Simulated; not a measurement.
**V2Sn: a trial structure relaxed**

Where does this trial cell of V2Sn go when cell and atoms are let free?

Computed with an electronic-structure code (DFT PBE, scalar-relativistic, plane waves, PAW, unless a step's input says otherwise).

3 further runs of the same task are left out: 2 that didn't finish, 1 set aside as unsound or not needed.

### Step 1. The starting structure

It takes space group Fm-3m (No. 225, cubic). Conventional cell: a = 5.984 Å, b = 5.984 Å, c = 5.984 Å, α = 90.00°, β = 90.00°, γ = 90.00°. V (site symmetry -43m) has 4 Sn at 2.59 Å in its first shell of neighbours. Sn (site symmetry m-3m) is surrounded by 8 V at 2.59 Å.

Structure file:

```cif
data_structure
_symmetry_space_group_name_H-M 'P 1'
_symmetry_Int_Tables_number 1
_cell_length_a 4.2315
_cell_length_b 4.2315
_cell_length_c 4.2315
_cell_angle_alpha 60.000
_cell_angle_beta 60.000
_cell_angle_gamma 60.000
_cell_volume 53.58
loop_
_atom_site_label
_atom_site_type_symbol
_atom_site_fract_x
_atom_site_fract_y
_atom_site_fract_z
_atom_site_occupancy
V1 V 0.25000 0.25000 0.25000 1
V2 V 0.75000 0.75000 0.75000 1
Sn1 Sn 0.00000 0.00000 0.00000 1
```

Recipe of the guess: species swapped into a database cell of In2Pt (Fm-3m, No. 225), with V on the In sites and Sn on the Pt sites. The dimensions are guesses.

### Step 2. The guess as it stands, on a coarse mesh

Input file input.yaml:

```yaml
crystal:
  lattice:
    - [0.0, 2.99213176, 2.99213176]
    - [2.99213176, 0.0, 2.99213176]
    - [2.99213176, 2.99213176, 0.0]
  atoms:
    - { symbol: V, position: [0.25, 0.25, 0.25], spin: 2.0 }
    - { symbol: V, position: [0.75, 0.75, 0.75], spin: 2.0 }
    - { symbol: Sn, position: [0.0, 0.0, 0.0] }
basis:
  ecutwfc: 420
kpoints:
  mp_grid: { grid: [6, 6, 6] }
hamiltonian:
  xc: pbe
scf:
  occupations: { method: gaussian, width: 0.1 }
  lower_state_search: "off"
output:
  forces: true
  stress: true
  eigenvalues: true
  populations: true
magnetization:
  spin_polarized: true
```

On the command line:

```sh
> dft run input.yaml --threads 1 --pin off --max-ram 2560MiB --backend cpu --events-out ev --progress --plain --runs-dir out
```

What it wrote (excerpt; [...] marks lines left out):

```text
[...]
SCF converged after 25 iterations
Magnetization: 0.0001 μB (20.0000 up, 20.0000 down)
Absolute magnetization: 0.0001 μB (∫|ρ↑−ρ↓|, with the PAW one-centre terms)
Spin contamination: 0.0000 ħ² per cell (⟨S²⟩ above its minimum at these occupations)
Per-site moments (μB) at R_I (Å): [(2.279947507203789e-5, 1.0688956226974753), (2.279947507205148e-5, 1.0688956226974753), (-5.339394073959422e-7, 1.0688956226974753)]
Free energy (F): -11846.680487 eV
[...]
E sigma→0 (E₀):  -11846.667739 eV
Entropy (-TS):   -0.025496 eV (-8.499 meV/atom)
Fermi energy:    13.920998 eV
[...]
--- Forces (eV/Å), atoms counted from 1 ---
  atom   1  V      0.00000000    -0.00000000     0.00000000
  atom   2  V     -0.00000000    -0.00000000    -0.00000000
  atom   3  Sn    -0.00000000     0.00000000     0.00000000
[...]
--- Stress (GPa, compression-positive) ---
       11.723404      -0.000000      -0.000000
       -0.000000      11.723404       0.000000
        0.000000       0.000000      11.723404
  P = ⅓ Tr σ = 11.7234 GPa (117.234 kbar)
--- Band table (eV; the first three rows and the last of 32) ---
  k-point 0 ↑: bands = ["-50.4023", "-50.3542", "-24.3224", "-24.3224", "-24.3224", "-24.1840", "-24.1840", "-24.1840", "-7.0697", "-7.0697", "-7.0697", "-6.9842", "-6.9842", "3.9495", "10.9315", "10.9315", "10.9315", "12.3396", "12.3396", "15.1889", "15.1889", "15.1889", "15.9538", [...]
--- Löwdin populations: 3 sites ---
  site symbol       q [e]    m [muB]
     0      V     12.5305     0.0000
     1      V     12.5305     0.0000
     2     Sn     14.6659    -0.0000
  spilling = 0.006828 (of n_electrons = 40.000000)
```

It took 6.7 s on 1 thread of Intel Xeon at 2.60GHz (Ice Lake), shared host; peak memory 0.4 GiB.

Per atom:

| atom | Löwdin electrons |
| --- | --- |
| V1 | 12.53 |
| V2 | 12.53 |
| Sn3 | 14.67 |

The Löwdin counts miss 0.27 of the 40 electrons, which the atomic orbitals do not span, so they are no charges.

From the probe: pressure 11.7 GPa, largest force 0.00 eV/Å, gap on this mesh none (metal). A guess like this is first relaxed loosely on the coarse mesh.

### Step 3. Rough relaxation on the coarse mesh

input.yaml, as its differences from that of step 2:

```diff
@@ -25 +25,6 @@
   spin_polarized: true
+relax:
+  adjacent_minimum: "off"
+  f_tol: 0.04
+  max_steps: 70
+  cell: { stress_tol: 0.4 }
```

On the command line:

```sh
> dft run input.yaml --threads 1 --pin off --max-ram 2560MiB --backend cpu --events-out ev --progress --plain --runs-dir out
```

What it wrote:

```text
Warning: RAYON_NUM_THREADS=1 ignored (pool sized by the plan → 1); use --threads N
Engine: dft, x86_64-unknown-linux-gnu
Pseudopotentials: kind: paw
Pseudopotential: V, paw, valence charge 13, recommended cutoff 420 eV (normal), V.paw
Pseudopotential: Sn, paw, valence charge 14, recommended cutoff 420 eV (normal), Sn.paw
Functional definition: PBE
  parameter kappa = 0.804
  parameter beta = 0.06672455060314922
  exchange = pbe_x(kappa = kappa, mu = beta*pi^2/3)
  correlation = pbe_c(beta = beta)
Crystal: 3 atoms, lattice volume = 53.576 Å³
Basis set: ecut = 420 eV, 1037 PW (Γ), exchange–correlation on 60×60×60 points (8 copies of the dense FFT grid, shifted against one another)
Bands: 27, of which v1, the nominal top of the filled ones, is band 20 counted from 1 (19 counted from 0)
Symmetry: 48 space group operations
Space group: Fm-3m (ITA 225), of the structure as read, at distance tolerance 3.8e-5 Å
Magnetic group: BNS 225.116 (UNI 1618), of the structure as read, at distance tolerance 3.8e-5 Å
k-points: 16 of 216
Non-local potential: V, projectors of the file, l = 0: 3, l = 1: 2, l = 2: 3, l = 3: 1
Non-local potential: Sn, projectors of the file, l = 0: 2, l = 1: 2, l = 2: 2, l = 3: 2
PAW form: soft (Blöchl's): semilocal exchange-correlation on the pseudo side does not see the compensation charge
PAW one-centre angular grid: V, 590 points (default); XC on 64 Gauss nodes
PAW one-centre angular grid: Sn, 590 points (default); XC on 64 Gauss nodes
Initial density: superposition of atomic densities (chi_scale 0.1, normalization cell)
Starting moments: Σ|m| = 4 μB on 2 of 3 sites
Initial wavefunctions: pseudopotential atomic-orbital guess
Functional: x = pbe(κ = 0.804, μ = 0.2195149727645171), c = pbe(β = 0.06672455060314922)
iter 1 solved again at ethr=1.01e-3 eV; its pass at ethr=3.10e-3 eV (dr2=4.03e-1 eV) is discarded
SCF iter   1: F=—  HF=-11846.093610 eV  |F-HF|=—  |Δ(HF+E_count)|=         —  Δρ=5.44e-2 (↑5.44e-2 ↓4.42e-2)  dr2=4.07e-1  dr2_m=1.08e0  M=2.725 μB ∫|m|=2.818 μB  β_m=0.30  ethr=1.01e-3  ⟨swp⟩=1.0  Hψ=4211  notcnv=0
preconditioner: auto → Kerker (q_TF=auto, 2.599 Å⁻¹)  [metal: Δε(μ)=0.035 eV  Ē_g=11.959 eV  σ=0.100 eV  W_gap=0.19  n_scr=14 (ndim 8)  ℏωp=24.9 eV  f_vac=0.000  D(μ)=5.92/eV (n_scr^D=64)]
spin=Collinear: Kerker preconditioning applied to the charge; magnetization (m = ρ↑ − ρ↓) channel mixes plain (no charge-response kernel on spin).
SCF iter   2: F=—  HF=-11846.214536 eV  |F-HF|=—  |Δ(HF+E_count)|=   1.21e-1  Δρ=4.22e-2 (↑4.22e-2 ↓3.78e-2)  dr2=2.38e-1  dr2_m=7.13e-1  M=2.513 μB ∫|m|=2.619 μB  β_m=0.30  ethr=1.01e-3  ⟨swp⟩=2.1  Hψ=1118  notcnv=0
SCF iter   3: F=—  HF=-11846.308452 eV  |F-HF|=—  |Δ(HF+E_count)|=   9.39e-2  Δρ=3.46e-2 (↑2.79e-2 ↓3.46e-2)  dr2=6.85e-2  dr2_m=4.70e-1  M=2.319 μB ∫|m|=2.438 μB  β_m=0.30  ethr=5.95e-4  ⟨swp⟩=2.5  Hψ=1600  notcnv=0
SCF iter   4: F=—  HF=-11846.379196 eV  |F-HF|=—  |Δ(HF+E_count)|=   7.07e-2  Δρ=3.73e-2 (↑3.73e-2 ↓2.88e-2)  dr2=5.25e-2  dr2_m=5.31e-1  M=1.895 μB ∫|m|=2.024 μB  β_m=0.30  ethr=1.71e-4  ⟨swp⟩=2.5  Hψ=1691  notcnv=0  defer=7
SCF iter   5: F=—  HF=-11846.439858 eV  |F-HF|=—  |Δ(HF+E_count)|=   6.07e-2  Δρ=3.21e-2 (↑3.21e-2 ↓2.75e-2)  dr2=2.22e-2  dr2_m=4.31e-1  M=1.631 μB ∫|m|=1.767 μB  β_m=0.30  ethr=1.31e-4  ⟨swp⟩=2.5  Hψ=1453  notcnv=0  defer=21
SCF iter   6: F=—  HF=-11846.496038 eV  |F-HF|=—  |Δ(HF+E_count)|=   5.62e-2  Δρ=2.61e-2 (↑2.61e-2 ↓2.60e-2)  dr2=1.82e-3  dr2_m=3.33e-1  M=1.423 μB ∫|m|=1.558 μB  β_m=0.30  ethr=5.55e-5  ⟨swp⟩=2.2  Hψ=1494  notcnv=0  defer=25
SCF iter   7: F=—  HF=-11846.543303 eV  |F-HF|=—  |Δ(HF+E_count)|=   4.73e-2  Δρ=2.34e-2 (↑2.34e-2 ↓2.19e-2)  dr2=2.57e-3  dr2_m=2.52e-1  M=1.267 μB ∫|m|=1.395 μB  β_m=0.30  ethr=4.54e-6  ⟨swp⟩=2.1  Hψ=1326  notcnv=0  defer=25
SCF iter   8: F=—  HF=-11846.577841 eV  |F-HF|=—  |Δ(HF+E_count)|=   3.45e-2  Δρ=1.92e-2 (↑1.89e-2 ↓1.92e-2)  dr2=7.74e-5  dr2_m=1.79e-1  M=1.154 μB ∫|m|=1.272 μB  β_m=0.30  ethr=4.54e-6  ⟨swp⟩=2.0  Hψ=1410  notcnv=0  defer=25
SCF iter   9: F=—  HF=-11846.603057 eV  |F-HF|=—  |Δ(HF+E_count)|=   2.52e-2  Δρ=1.64e-2 (↑1.64e-2 ↓1.61e-2)  dr2=2.12e-4  dr2_m=1.30e-1  M=1.057 μB ∫|m|=1.164 μB  β_m=0.30  ethr=1.93e-7  ⟨swp⟩=2.7  Hψ=1588  notcnv=0  defer=24
SCF iter  10: F=—  HF=-11846.621549 eV  |F-HF|=—  |Δ(HF+E_count)|=   1.85e-2  Δρ=1.40e-2 (↑1.40e-2 ↓1.36e-2)  dr2=1.57e-4  dr2_m=9.37e-2  M=0.977 μB ∫|m|=1.074 μB  β_m=0.30  ethr=1.93e-7  ⟨swp⟩=2.5  Hψ=1483  notcnv=0  defer=24
SCF iter  11: F=—  HF=-11846.635054 eV  |F-HF|=—  |Δ(HF+E_count)|=   1.35e-2  Δρ=1.20e-2 (↑1.20e-2 ↓1.16e-2)  dr2=2.05e-4  dr2_m=6.84e-2  M=0.907 μB ∫|m|=0.994 μB  β_m=0.30  ethr=1.93e-7  ⟨swp⟩=2.5  Hψ=1492  notcnv=0  defer=24
SCF iter  12: F=—  HF=-11846.645085 eV  |F-HF|=—  |Δ(HF+E_count)|=   1.00e-2  Δρ=1.04e-2 (↑1.04e-2 ↓9.92e-3)  dr2=2.55e-4  dr2_m=5.06e-2  M=0.845 μB ∫|m|=0.924 μB  β_m=0.30  ethr=1.93e-7  ⟨swp⟩=2.7  Hψ=1488  notcnv=0  defer=24
Mixer restart at iter 12: flushing history
spin-set hold released at iteration 12 (site moments contracting): the magnetisation degrees of freedom join the quasi-Newton model from the next iteration; the mixer history was flushed
SCF iter  13: F=—  HF=-11846.652592 eV  |F-HF|=—  |Δ(HF+E_count)|=   7.51e-3  Δρ=8.90e-3 (↑8.90e-3 ↓8.62e-3)  dr2=1.75e-4  dr2_m=3.76e-2  M=0.791 μB ∫|m|=0.863 μB  β_m=0.35  ethr=1.93e-7  ⟨swp⟩=2.2  Hψ=1269  notcnv=0  defer=24
SCF iter  14: F=—  HF=-11846.670638 eV  |F-HF|=—  |Δ(HF+E_count)|=   1.80e-2  Δρ=4.69e-3 (↑4.69e-3 ↓4.39e-3)  dr2=9.94e-5  dr2_m=1.01e-2  M=0.592 μB ∫|m|=0.639 μB  β_m=0.58  ethr=1.93e-7  ⟨swp⟩=3.2  Hψ=1693  notcnv=0  defer=24
SCF iter  15: F=—  HF=-11846.679110 eV  |F-HF|=—  |Δ(HF+E_count)|=   8.47e-3  Δρ=1.21e-3 (↑1.01e-3 ↓1.21e-3)  dr2=3.26e-5  dr2_m=6.04e-4  M=0.340 μB ∫|m|=0.361 μB  β_m=0.72  ethr=1.93e-7  ⟨swp⟩=3.2  Hψ=1771  notcnv=0  defer=35
SCF iter  16: F=—  HF=-11846.679831 eV  |F-HF|=—  |Δ(HF+E_count)|=   7.21e-4  Δρ=6.76e-4 (↑6.76e-4 ↓6.52e-4)  dr2=2.00e-6  dr2_m=2.16e-4  M=0.277 μB ∫|m|=0.292 μB  β_m=0.86  ethr=8.16e-8  ⟨swp⟩=2.9  Hψ=1605  notcnv=0  defer=34
SCF iter  17: F=—  HF=-11846.680295 eV  |F-HF|=—  |Δ(HF+E_count)|=   4.63e-4  Δρ=3.27e-4 (↑2.16e-4 ↓3.27e-4)  dr2=8.24e-6  dr2_m=3.49e-5  M=0.193 μB ∫|m|=0.203 μB  β_m=0.86  ethr=5.01e-9  ⟨swp⟩=3.4  Hψ=1731  notcnv=0  defer=34
SCF iter  18: F=—  HF=-11846.680370 eV  |F-HF|=—  |Δ(HF+E_count)|=   7.56e-5  Δρ=1.99e-4 (↑1.90e-4 ↓1.99e-4)  dr2=9.12e-7  dr2_m=1.80e-5  M=0.164 μB ∫|m|=0.172 μB  β_m=0.93  ethr=5.01e-9  ⟨swp⟩=3.0  Hψ=1571  notcnv=0  defer=34
SCF iter  19: F=—  HF=-11846.680433 eV  |F-HF|=—  |Δ(HF+E_count)|=   6.24e-5  Δρ=1.28e-4 (↑9.88e-5 ↓1.28e-4)  dr2=5.60e-7  dr2_m=6.28e-6  M=0.126 μB ∫|m|=0.132 μB  β_m=0.96  ethr=2.28e-9  ⟨swp⟩=3.2  Hψ=1687  notcnv=0  defer=34
SCF iter  20: F=—  HF=-11846.680460 eV  |F-HF|=—  |Δ(HF+E_count)|=   2.75e-5  Δρ=7.73e-5 (↑6.86e-5 ↓7.73e-5)  dr2=7.96e-8  dr2_m=2.59e-6  M=0.095 μB ∫|m|=0.099 μB  β_m=0.98  ethr=2.50e-10  ⟨swp⟩=6.5  Hψ=4177  notcnv=0
SCF iter  21: F=—  HF=-11846.680476 eV  |F-HF|=—  |Δ(HF+E_count)|=   1.61e-5  Δρ=4.49e-5 (↑3.89e-5 ↓4.49e-5)  dr2=3.35e-8  dr2_m=8.50e-7  M=0.064 μB ∫|m|=0.067 μB  β_m=0.99  ethr=1.99e-10  ⟨swp⟩=7.6  Hψ=4014  notcnv=0
SCF iter  22: F=—  HF=-11846.680483 eV  |F-HF|=—  |Δ(HF+E_count)|=   6.81e-6  Δρ=2.57e-5 (↑2.17e-5 ↓2.57e-5)  dr2=1.52e-8  dr2_m=2.68e-7  M=0.040 μB ∫|m|=0.042 μB  β_m=1.00  ethr=8.39e-11  ⟨swp⟩=7.2  Hψ=3745  notcnv=0
iter 23 did not close the SCF: its close was put off for a magnetic moment that had not settled (scf_convergence_deferred on its scf_iter line)
SCF iter  23: F=-11846.680487 eV  HF=-11846.680487 eV  |F-HF|=5.12e-9  |Δ(HF+E_count)|=   3.50e-6  Δρ=9.46e-6 (↑6.57e-6 ↓9.46e-6)  dr2=8.87e-9  dr2_m=2.86e-8  M=0.013 μB ∫|m|=0.014 μB  β_m=1.00  ethr=3.79e-11  ⟨swp⟩=7.2  Hψ=3817  notcnv=0
iter 24 did not close the SCF: its close was put off for a magnetic moment that had not settled (scf_convergence_deferred on its scf_iter line)
SCF iter  24: F=-11846.680487 eV  HF=-11846.680487 eV  |F-HF|=7.08e-10  |Δ(HF+E_count)|=   4.12e-7  Δρ=2.44e-6 (↑1.46e-6 ↓2.44e-6)  dr2=2.04e-9  dr2_m=1.30e-9  M=0.003 μB ∫|m|=0.003 μB  β_m=1.00  ethr=2.22e-11  ⟨swp⟩=2.9  Hψ=3207  notcnv=0
SCF iter  25: F=-11846.680487 eV  HF=-11846.680487 eV  |F-HF|=2.82e-10  |Δ(HF+E_count)|=   1.70e-8  Δρ=3.58e-7 (↑3.16e-7 ↓3.58e-7)  dr2=3.33e-10  dr2_m=5.10e-12  M=0.000 μB ∫|m|=0.000 μB  ethr=5.09e-12  ⟨swp⟩=1.0  Hψ=2698  notcnv=0
WARN: the starting moments were not kept: the SCF closed with an absolute magnetisation of 6.3e-5 μB, where they sum to 4 μB in size (2 sites). That is at most 0.1 of that sum. Measured as dr2_m measures the in/out step, that magnetisation stands 1.3e-9 eV from none, at or under the dr2_threshold of 1.0e-7 eV: it is no larger than a step whose dr2_m would equal this threshold. The system may hold no moment; this SCF shows only that its start led to no more than that. To try another start: raise the starting moments (crystal.atoms[].spin, magnetization.per_species, magnetization.initial_magnetization, or on a non-collinear deck that types none of these the spinor_matrix: blocks that start its atoms; where the total moment is fixed, keep their sum and leave initial_magnetization as it is; typed ones take the place of any that the run laid by itself, positive ones on a crystal's lanthanoids without a Hubbard term where scf.initial_density.shell_occupations: [] is typed) or, if the notice of its spin-set hold's release reads "site moments contracting" or "site moments show no strong build", lengthen the hold (scf.mixing.spin_hold: { on: { confirm: 4 } }). Each may lead to a state that holds a moment. A second SCF, from the converged charge density, with the starting moments and any scf.initial_density.shell_occupations laid on it anew, would have followed, and was not run: the deck does not ask for one (magnetization.retry_lost_moments is false, the default). To let it run, set magnetization.retry_lost_moments: true and run the deck again, where that key's refused combinations let it; where memory then withholds it, that run's warning says so.
SCF 1 converged in 25 iterations: F = -11846.680487 eV  dr2 = 3.33e-10
relax step   1: F+E_penalty+E_count = -11846.68048702 eV  Δ(F+E_penalty+E_count) = +0.000e0 eV  max|allowed force component| = 2.005e-17 eV/Å  Δτ_max = 0.0000 Å  P = +11.723 GPa  Ω = 53.576 Å³  (25 SCF iters, dr2 threshold 1.00e-7 eV, accepted)
[... 26 lines left out ...]
relax step   2: F+E_penalty+E_count = -11846.81224154 eV  Δ(F+E_penalty+E_count) = -1.318e-1 eV  max|allowed force component| = 4.549e-17 eV/Å  Δτ_max = 0.0000 Å  P = -4.096 GPa  Ω = 60.899 Å³  energy of the carried Pulay correction = -3.463e-3 eV  (12 SCF iters, dr2 threshold 3.00e-7 eV, accepted)
[... 24 lines left out ...]
relax step   3: F+E_penalty+E_count = -11846.84428455 eV  Δ(F+E_penalty+E_count) = -3.204e-2 eV  max|allowed force component| = 3.547e-17 eV/Å  Δτ_max = 0.0000 Å  P = -0.589 GPa  Ω = 58.818 Å³  energy of the carried Pulay correction = -2.524e-3 eV  (12 SCF iters, dr2 threshold 3.00e-7 eV, accepted)
[... 21 lines left out ...]
relax step   4: F+E_penalty+E_count = -11846.84501822 eV  Δ(F+E_penalty+E_count) = -7.337e-4 eV  max|allowed force component| = 2.930e-17 eV/Å  Δτ_max = 0.0000 Å  P = +0.038 GPa  Ω = 58.482 Å³  energy of the carried Pulay correction = -2.370e-3 eV  (10 SCF iters, dr2 threshold 3.00e-7 eV, accepted)
[... 10 lines left out ...]
relax step   5: F+E_penalty+E_count = -11846.84728651 eV  Δ(F+E_penalty+E_count) = -2.268e-3 eV  max|allowed force component| = 2.698e-17 eV/Å  Δτ_max = 0.0000 Å  P = +0.045 GPa  Ω = 58.482 Å³  stress off target by 4.47e-2 GPa  SCF on the basis re-selected at this cell (its energy is not comparable with the rows above)  (4 SCF iters)
basis re-selected at this cell: Δ(F+E_penalty+E_count) = -2.268e-3 eV, ΔP = +0.006 GPa vs the last step (what re-selecting the basis moved, of the pressure what is left beyond the Pulay correction that the steps carried, after the strain that the cell walked since its last selection, with what the two solves' SCF thresholds leave and, on support functions, any second-order correction that the steps lacked; it is no measure of the basis error at this ecutwfc). This SCF's stress stands 4.47e-2 GPa from its target on what of the cell is left free (relax.cell.stress_tol is 4.00e-1 GPa) and its largest allowed force component is 2.70e-17 eV/Å (relax.f_tol is 4.00e-2 eV/Å): within both
SCF converged after 4 iterations
Magnetization: -0.2441 μB (19.8780 up, 20.1220 down)
Absolute magnetization: 0.2570 μB (∫|ρ↑−ρ↓|, with the PAW one-centre terms)
Spin contamination: 0.0003 ħ² per cell (⟨S²⟩ above its minimum at these occupations)
Per-site moments (μB) at R_I (Å): [(-0.1081505409030813, 1.1005748334431324), (-0.10815054090308131, 1.1005748334431324), (0.004230457064525591, 1.1005748334431324)]
Free energy (F): -11846.847287 eV
Harris-Foulkes:  -11846.847287 eV  (|F-HF|=5.92e-9)
Internal energy: -11846.822055 eV  (E = F + TS)
E sigma→0 (E₀):  -11846.834671 eV
Entropy (-TS):   -0.025231 eV (-8.410 meV/atom)
Fermi energy:    12.492806 eV
--- Per-component energies (eV) ---
  E_band       = -463.682390
  E_kinetic    = 857.315735
  E_local      = -3188.778770  (includes V_loc(G=0)·N_el)
  E_nonlocal   = -118.904333
  E_hartree    = 1583.771352
  E_xc         = -640.849813
  E_vxc        = -423.598953  (∫ρ·V_xc dr)
  E_paw        = -6365.961959  (= ΣΔE_a)
  E_vpaw       = -757.256738  (= ΣTr[D̂ρ^β])
  E_aug_tail   = 0.000529  (compensation charges beyond the density's cutoff)
  E_ewald      = -3973.414796
  E_smearing   = -0.025231  (= −TS)
  E_closure    = -0.000000  (closes the sum)
  Σ components = -11846.847287   (vs F -11846.847287, Δ=0.00e0)
--- Forces (eV/Å), atoms counted from 1 ---
  atom   1  V      0.00000000     0.00000000    -0.00000000
  atom   2  V     -0.00000000    -0.00000000     0.00000000
  atom   3  Sn     0.00000000    -0.00000000    -0.00000000
  max |Σ_I F_I| component: 1.16e-17 eV/Å
--- Stress (GPa, compression-positive) ---
        0.044743      -0.000000      -0.000000
       -0.000000       0.044743      -0.000000
       -0.000000      -0.000000       0.044743
  P = ⅓ Tr σ = 0.0447 GPa (0.447 kbar)
--- Band table (eV; the first three rows and the last of 32) ---
  k-point 0 ↑: bands = ["-51.8568", "-51.8245", "-25.7473", "-25.7473", "-25.7473", "-25.6469", "-25.6469", "-25.6469", "-8.3981", "-8.3981", "-8.3981", "-8.3222", "-8.3222", "2.9421", "9.8075", "9.8075", "9.8075", "11.1242", "11.1242", "13.6629", "13.6629", "13.6629", "14.3295", "14.3295", "16.4363", "17.5325", "17.5325"]
[... 3 lines left out ...]
--- Relaxed structure (4 steps of the walk, 4 accepted, 1 SCFs on fresh bases) ---
  F+E_penalty+E_count = -11846.84728651 eV   max|allowed force component| = 2.698e-17 eV/Å   (the final SCF, on the basis selected at the relaxed cell)
  cell:  # Å, volume = 58.4824 Å³
    - [-1.5286116098686771e-33, 3.08081055200834, 3.08081055200834]
    - [3.08081055200834, -2.1655331139806255e-33, 3.08081055200834]
    - [3.08081055200834, 3.08081055200834, 1.0955049870725517e-33]
  atoms:
    - { symbol: V, position: [0.25, 0.25, 0.25] }
    - { symbol: V, position: [0.7500000000000001, 0.7500000000000001, 0.7500000000000001] }
    - { symbol: Sn, position: [-1.0979178534230127e-35, -7.478692350161332e-35, 2.8076525259290775e-35] }
--- Löwdin populations: 3 sites ---
  site symbol       q [e]    m [muB]
     0      V     12.4951    -0.1301
     1      V     12.4951    -0.1301
     2     Sn     14.7326     0.0183
  spilling = 0.006927 (of n_electrons = 40.000000)
```

Run time: 20 s. Hardware: 1 thread of Intel Xeon at 2.60GHz (Ice Lake), shared host; peak memory 0.41 GiB.

Step by step:

| step | E - E(step 1) (eV/cell) | largest force component (eV/Å) | pressure (GPa) | volume (Å³) |
| --- | --- | --- | --- | --- |
| 1 | 0.0000 | 0.0000 | 11.72 | 53.58 |
| 2 | -0.1318 | 0.0000 | -4.10 | 60.90 |
| 3 | -0.1638 | 0.0000 | -0.59 | 58.82 |
| 4 | -0.1645 | 0.0000 | 0.04 | 58.48 |
| 5 | -0.1668 | 0.0000 | 0.04 | 58.48 |

Step 1 is the start. Step 5 repeats the geometry before it on a plane-wave basis chosen anew for that cell, so its energy need not be comparable with the rows above.

Lengths and angles in the start's conventional setting:

|  | before | after | change |
| --- | --- | --- | --- |
| a (Å) | 5.984 | 6.162 | +3.0 % |
| b (Å) | 5.984 | 6.162 | +3.0 % |
| c (Å) | 5.984 | 6.162 | +3.0 % |
| volume (Å³/atom) | 17.86 | 19.49 | +9.2 % |
| shortest distance (Å) | 2.591 | 2.668 | +3.0 % |
| space group (0.01 Å) | Fm-3m | Fm-3m | same |

The run keeps the 48 symmetry operations of the start, so it could not have lowered the symmetry.

Per atom:

```csv
atom,moment in the atom's sphere (μB),Löwdin electrons
V1,-0.11,12.50
V2,-0.11,12.50
Sn3,0.00,14.73
```

The Löwdin counts miss 0.28 of the 40 electrons, which the atomic orbitals do not span, so they are no charges.

(Part 1 of 2 ends here.)
